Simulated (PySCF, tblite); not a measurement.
# C₄H₁₀AsN: geometry, infrared bands and NMR shifts

What infrared bands and NMR shifts should C₄H₁₀AsN (`[H]/N=C\CC[AsH]C`) show?

Programs: tblite 0.8.0 and PySCF 2.14.0, with density-fitted response routines of our own. Each step states its level of theory. These are calculated values for one molecule in the gas phase, unless marked as measured. Atoms count from 0, in the outputs and in this text.

### Step 1. Starting geometry

16 atoms, charge 0, multiplicity 1; geometry from: force field or distance geometry start.

Bonds of the start (Å): C0–As1 1.98, As1–C2 1.97, C2–C3 1.51, C3–C4 1.48, C4–N5 1.30, C0–H6 1.11, C0–H7 1.09, C0–H8 1.11, As1–H9 1.56, C2–H10 1.12, C2–H11 1.12, C3–H12 1.12, C3–H13 1.10, C4–H14 1.09, N5–H15 1.02.

### Step 2. Optimising the geometry with GFN2-xTB

The job: settings as JSON, then the geometry in Å.

```
{"job": {"kind": "relax", "xc": "GFN2-xTB", "basis": "xTB"}, "charge": 0, "multiplicity": 1}
C      2.744200     0.340200    -0.429900
As     1.153100     0.547400     0.727000
C     -0.137300    -0.786600     0.064800
C     -1.546100    -0.519800     0.546300
C     -1.985200     0.826200     0.105400
N     -2.434000     0.974700    -1.110200
H      2.750300    -0.689100    -0.847400
H      3.676800     0.518300     0.108800
H      2.618500     1.021000    -1.297800
H      1.454400     0.349400     2.240100
H     -0.151600    -0.676300    -1.045800
H      0.186000    -1.836900     0.257700
H     -2.223600    -1.234300     0.011300
H     -1.694700    -0.686300     1.623100
H     -1.941300     1.700600     0.756600
H     -2.477200     0.160500    -1.721400
```

Command:

```sh
> OMP_NUM_THREADS=1 python probes_run.py task.json out
```

One launch serves the whole session: the jobs run in the order shown.

Output:

```text
step      E/eV     max force
  0    -513.30998    3.519
  1    -513.53930    3.475
  2    -513.73121    1.298
  3    -513.87788    0.967
  4    -513.94160    0.895
  5    -513.99096    0.765
  6    -514.05987    0.710
  7    -514.11508    0.642
  8    -514.15504    0.556
  9    -514.18514    0.569
 10    -514.20684    0.365
 11    -514.22010    0.268
 12    -514.22877    0.268
 13    -514.23526    0.241
 14    -514.24021    0.154
 15    -514.24350    0.111
 16    -514.24515    0.075
 17    -514.24606    0.060
 18    -514.24690    0.072
 19    -514.24777    0.084
 20    -514.24868    0.081
 21    -514.24975    0.098
 22    -514.25113    0.105
 23    -514.25279    0.139
 24    -514.25437    0.130
 25    -514.25567    0.087
 26    -514.25686    0.093
 27    -514.25809    0.089
 28    -514.25932    0.090
 29    -514.26046    0.077
 30    -514.26158    0.078
 31    -514.26287    0.084
 32    -514.26428    0.093
 33    -514.26560    0.087
 34    -514.26678    0.089
 35    -514.26809    0.119
 36    -514.26974    0.108
 37    -514.27159    0.102
 38    -514.27319    0.087
 39    -514.27438    0.084
 40    -514.27533    0.082
 41    -514.27602    0.063
 42    -514.27652    0.056
 43    -514.27700    0.078
 44    -514.27753    0.077
 45    -514.27820    0.081
 46    -514.27903    0.080
 47    -514.27979    0.068
 48    -514.28076    0.080
 49    -514.28168    0.078
 50    -514.28247    0.071
 51    -514.28313    0.064
 52    -514.28386    0.068
 53    -514.28477    0.105
 54    -514.28603    0.122
 55    -514.28763    0.103
 56    -514.28904    0.095
 57    -514.29011    0.081
 58    -514.29122    0.097
 59    -514.29208    0.076
 60    -514.29283    0.095
 61    -514.29355    0.087
 62    -514.29455    0.090
 63    -514.29592    0.102
 64    -514.29691    0.080
 65    -514.29767    0.078
 66    -514.29816    0.065
 67    -514.29866    0.057
 68    -514.29904    0.108
 69    -514.29946    0.067
 70    -514.29987    0.054
 71    -514.30067    0.071
 72    -514.30141    0.079
 73    -514.30343    0.112
 74    -514.30537    0.118
 75    -514.30631    0.238
 76    -514.30791    0.155
 77    -514.30898    0.095
 78    -514.31162    0.183
 79    -514.31265    0.127
 80    -514.31378    0.154
 81    -514.31452    0.049
 82    -514.31515    0.057
 83    -514.31575    0.077
 84    -514.31645    0.077
 85    -514.31731    0.105
 86    -514.31813    0.078
 87    -514.31906    0.085
 88    -514.31968    0.071
 89    -514.32038    0.073
 90    -514.32105    0.115
 91    -514.32187    0.092
 92    -514.32270    0.099
 93    -514.32347    0.079
 94    -514.32401    0.056
 95    -514.32451    0.055
 96    -514.32499    0.064
 97    -514.32550    0.060
 98    -514.32588    0.057
 99    -514.32614    0.035
100    -514.32638    0.040
101    -514.32669    0.042
102    -514.32703    0.058
103    -514.32733    0.070
104    -514.32760    0.063
105    -514.32784    0.047
106    -514.32806    0.033
107    -514.32824    0.030
108    -514.32841    0.034
109    -514.32861    0.038
110    -514.32881    0.034
111    -514.32895    0.037
112    -514.32906    0.038
113    -514.32920    0.058
114    -514.32947    0.057
115    -514.33000    0.071
116    -514.33072    0.051
117    -514.33132    0.033
118    -514.33156    0.067
119    -514.33149    0.064
120    -514.33170    0.018
121    -514.33173    0.016
122    -514.33176    0.009
```

The steps of the relaxation: (not every step is listed)

```
step  energy from step 0 (eV)  largest force (eV/Å)
   0                   0.0000                3.5191
   1                  -0.2293                3.4752
   2                  -0.4212                1.2979
   3                  -0.5679                0.9667
   4                  -0.6316                0.8954
   5                  -0.6810                0.7653
   6                  -0.7499                0.7100
   7                  -0.8051                0.6423
   8                  -0.8451                0.5555
  18                  -0.9369                0.0715
  28                  -0.9493                0.0898
  38                  -0.9632                0.0874
  48                  -0.9708                0.0800
  58                  -0.9812                0.0974
  68                  -0.9891                0.1077
  78                  -1.0016                0.1829
  88                  -1.0097                0.0710
  98                  -1.0159                0.0569
 108                  -1.0184                0.0339
 117                  -1.0213                0.0330
 118                  -1.0216                0.0667
 119                  -1.0215                0.0645
 120                  -1.0217                0.0175
 121                  -1.0217                0.0164
 122                  -1.0218                0.0093
```

Distances of close pairs at the start and the end, largest changes first:

| bond | before (Å) | after (Å) | change (Å) |
| --- | --- | --- | --- |
| C4–N5 | 1.304 | 1.252 | -0.053 |
| As1–H9 | 1.555 | 1.512 | -0.044 |
| C3–H12 | 1.121 | 1.096 | -0.024 |
| C0–H6 | 1.111 | 1.089 | -0.022 |
| C2–H11 | 1.116 | 1.094 | -0.022 |
| C2–H10 | 1.116 | 1.095 | -0.021 |
| As1–C2 | 1.971 | 1.991 | +0.021 |
| C0–H8 | 1.110 | 1.091 | -0.020 |

The final coordinates are the input of the step that follows.

### Step 3. Harmonic vibrations with GFN2-xTB

The job: settings as JSON, then the geometry in Å.

```
{"job": {"kind": "ir", "xc": "GFN2-xTB", "basis": "xTB"}, "charge": 0, "multiplicity": 1}
C      2.892072     0.127001    -0.078145
As     1.184161     0.907995     0.520660
C      0.024437    -0.482914    -0.306910
C     -1.404604    -0.495731     0.232957
C     -2.124849     0.782331    -0.072102
N     -3.264839     0.940213    -0.564502
H      2.930192    -0.946510     0.097979
H      3.726450     0.598282     0.439451
H      3.013586     0.310971    -1.146161
H      1.204777     0.225304     1.869195
H      0.002556    -0.307275    -1.387599
H      0.478762    -1.465048    -0.146266
H     -1.962791    -1.343624    -0.180494
H     -1.373260    -0.610589     1.323487
H     -1.571188     1.691839     0.171414
H     -3.763062     0.076696    -0.784374
```

Output:

```text
mode    cm-1     km/mol
  1      31.4      0.43
  2      55.5      0.47
  3      99.4      1.15
  4     141.7      0.43
  5     178.6      0.39
  6     207.6      2.19
  7     332.1      1.57
  8     477.5      1.22
  9     546.7     59.71
 10     572.4     60.51
 11     660.6      3.44
 12     678.2      2.25
 13     714.8     21.94
 14     799.4     34.13
 15     825.6     69.11
 16     890.4     74.38
 17     940.6     21.76
 18     980.3      1.61
 19    1072.2     46.46
 20    1082.9      4.10
 21    1096.0      5.74
 22    1138.3     27.85
 23    1227.6     42.72
 24    1255.4      9.91
 25    1310.5     23.43
 26    1315.3      5.86
 27    1335.9     33.53
 28    1451.2      3.86
 29    1456.0      2.13
 30    1461.5      1.02
 31    1465.7      3.29
 32    1750.3    204.59
 33    1869.0    811.09
 34    2908.6     13.72
 35    2918.1     61.92
 36    2926.2     16.33
 37    2932.0     53.04
 38    2937.8    110.96
 39    2978.3     41.65
 40    2990.1     26.23
 41    2995.8     33.13
 42    3294.9     33.59
```

Which atoms move in the most intense modes:

| cm⁻¹ | km/mol | atoms |
| --- | --- | --- |
| 547 | 59.7 | C2 54 %, As1 14 %, H10 10 % |
| 572 | 60.5 | C0 65 %, As1 17 % |
| 826 | 69.1 | H7 21 %, H6 17 %, H9 12 %, C2 11 % |
| 890 | 74.4 | H9 35 %, H8 27 %, H6 16 %, C0 15 % |
| 1750 | 204.6 | C4 59 %, N5 39 % |
| 1869 | 811.1 | H9 99 % |
| 2918 | 61.9 | H11 46 %, H10 36 % |
| 2938 | 111.0 | H12 50 %, H11 18 %, H14 16 % |

### Step 4. NMR shieldings: PBE0/pcSseg-1

The job, as its differences from that of step 3:

```diff
@@ -1,2 +1,2 @@
-{"job": {"kind": "ir", "xc": "GFN2-xTB", "basis": "xTB"}, "charge": 0, "multiplicity": 1}
+{"job": {"kind": "nmr", "xc": "PBE0", "basis": "pcSseg-1"}, "charge": 0, "multiplicity": 1}
 C      2.892072     0.127001    -0.078145
```

Level: GIAO PBE0/pcSseg-1 NMR shielding, non-relativistic, gas phase.

Output:

```text
coarse grid: 57896 points
cycle   1  E = -2448.1825367473  dE = -3.829e-01  |g| = 8.063e-01  |ddm| = 3.564e+00
cycle   2  E = -2448.1415830615  dE =  4.095e-02  |g| = 7.993e-01  |ddm| = 1.011e+00
cycle   3  E = -2448.2366028862  dE = -9.502e-02  |g| = 2.263e-01  |ddm| = 7.172e-01
cycle   4  E = -2448.2469493898  dE = -1.035e-02  |g| = 7.508e-02  |ddm| = 1.940e-01
cycle   5  E = -2448.2480547077  dE = -1.105e-03  |g| = 1.356e-02  |ddm| = 6.701e-02
cycle   6  E = -2448.2481059768  dE = -5.127e-05  |g| = 3.130e-03  |ddm| = 1.725e-02
cycle   7  E = -2448.2481081989  dE = -2.222e-06  |g| = 8.921e-04  |ddm| = 3.410e-03
final grid: 122624 points
cycle   8  E = -2448.2481097803  dE =  2.924e-08  |g| = 1.070e-03  |ddm| = 2.517e-03
cycle   9  E = -2448.2481095674  dE =  2.129e-07  |g| = 1.462e-03  |ddm| = 2.110e-03
cycle  10  E = -2448.2481100565  dE = -4.891e-07  |g| = 2.114e-04  |ddm| = 1.135e-03
cycle  11  E = -2448.2481100663  dE = -9.876e-09  |g| = 3.882e-05  |ddm| = 1.949e-04
cycle  12  E = -2448.2481100666  dE = -2.774e-10  |g| = 7.003e-06  |ddm| = 3.353e-05
converged SCF energy = -2448.2481100666

GIAO shielding tensors (ppm)
atom      isotropic    diamagn.    paramagn.     s11        s22        s33       span
  0 C      179.226     247.713     -68.487    164.649    181.873    191.157     26.509
  1 As    1547.226    2875.371   -1328.145   1427.940   1563.672   1650.066    222.126
  2 C      159.910     250.608     -90.698    138.192    163.941    177.598     39.406
  3 C      141.345     248.575    -107.231    121.937    141.878    160.220     38.283
  4 C        9.608     252.830    -243.222   -110.436     16.552    122.708    233.143
  5 N      -90.047     317.745    -407.792   -408.044    -81.983    219.885    627.928
  6 H       30.380      30.093       0.288     24.812     28.282     38.046     13.234
  7 H       30.627      27.927       2.700     25.087     27.190     39.604     14.517
  8 H       30.776      29.526       1.250     25.802     27.983     38.543     12.742
  9 H       28.288      31.066      -2.778     21.705     24.493     38.666     16.960
 10 H       30.275      32.667      -2.393     25.115     29.635     36.074     10.958
 11 H       29.645      33.030      -3.385     23.647     29.572     35.716     12.069
 12 H       29.509      31.835      -2.326     25.371     28.144     35.012      9.641
 13 H       29.296      31.066      -1.770     25.304     28.949     33.635      8.331
 14 H       23.471      29.741      -6.270     19.669     21.133     29.611      9.942
 15 H       21.072      32.202     -11.130     11.445     25.507     26.265     14.820
```

It took 34 s on 1 thread of Intel Xeon Platinum 8259CL at 2.50GHz, shared host; peak memory 0.86 GiB.

Shifts follow as δ = σ(reference) − σ, with reference shieldings (ppm) from runs at the same level and on the same kind of geometry: ¹H TMS 31.72, ¹³C TMS 186.9, ¹⁵N NH3 267.7, ⁷⁵As AsH3 1989. The references are single molecules in the gas phase, so shifts against H2O, NH3, PH3, H3PO4 or CFCl3 are not on the usual liquid scales and can be off by tens of ppm. Shifts against hydride references such as AlH4− lie on their own scale. Atoms listed in one row are averaged.

```csv
atoms,environment,σ (ppm),δ (ppm)
C4,"carbon bonded to C, N, H",9.6,177.3
C3,"carbon bonded to 2 C, 2 H",141.3,45.6
C2,"carbon bonded to C, As, 2 H",159.9,27.0
C0,"carbon bonded to As, 3 H",179.2,7.7
H15,hydrogen on a nitrogen bonded to C,21.07,10.64
H14,"hydrogen on a carbon bonded to C, N",23.47,8.25
H9,hydrogen on an arsenic bonded to 2 C,28.29,3.43
"H12, H13",hydrogen on a carbon bonded to 2 C,29.40,2.31
"H10, H11","hydrogen on a carbon bonded to C, As",29.96,1.76
"H6, H7, H8",hydrogen on a carbon bonded to As,30.59,1.12
As1,"arsenic bonded to 2 C, H",1547,441
N5,"nitrogen bonded to C, H",-90.0,357.8
```

Charges from the same density, by scheme (e):

```csv
atoms,Mulliken,IAO,Hirshfeld,ESP fit
C0,-0.43,-0.61,-0.17,-0.17
As1,0.04,0.35,0.18,-0.18
C2,-0.38,-0.43,-0.12,0.06
C3,-0.21,-0.29,-0.08,-0.40
C4,0.03,0.05,0.05,0.60
N5,-0.35,-0.43,-0.24,-0.82
```

Mayer bond orders: C0–As1 1.04, As1–C2 0.98, C2–C3 1.02, C3–C4 0.99, C4–N5 2.06.

### Step 5. Results

```
                                                              quantity                                    value
                             strongest single infrared mode (GFN2-xTB)                    1869 cm⁻¹, 811 km/mol
                                          zero-point energy (GFN2-xTB)                            80.5 kcal/mol
                                ¹³C shifts against TMS (PBE0/pcSseg-1)               177.3, 45.6, 27.0, 7.7 ppm
¹H shifts against TMS (PBE0/pcSseg-1, means over atoms taken as alike)  10.64, 8.25, 3.43, 2.31, 1.76, 1.12 ppm
                              ⁷⁵As shifts against AsH3 (PBE0/pcSseg-1)                                  441 ppm
                                ¹⁵N shifts against NH3 (PBE0/pcSseg-1)                                357.8 ppm
```

What this shows: Over 122 steps the energy fell by 1.022 eV; of the close pairs, C4–N5 changed most, 1.304 to 1.252 Å. All 42 modes are real, so the xTB geometry is a minimum. The strongest single mode, at 1869 cm⁻¹, moves mainly H9. GFN2-xTB is a fitted tight-binding method: band positions and strengths are rough. Its intensities can rank the bands wrongly. At PBE0/pcSseg-1: The widest tensor belongs to N5: span 628 ppm, with a paramagnetic part of -408 ppm. Spin-orbit coupling is left out, which matters for shieldings and couplings at and beside the heavy atoms.
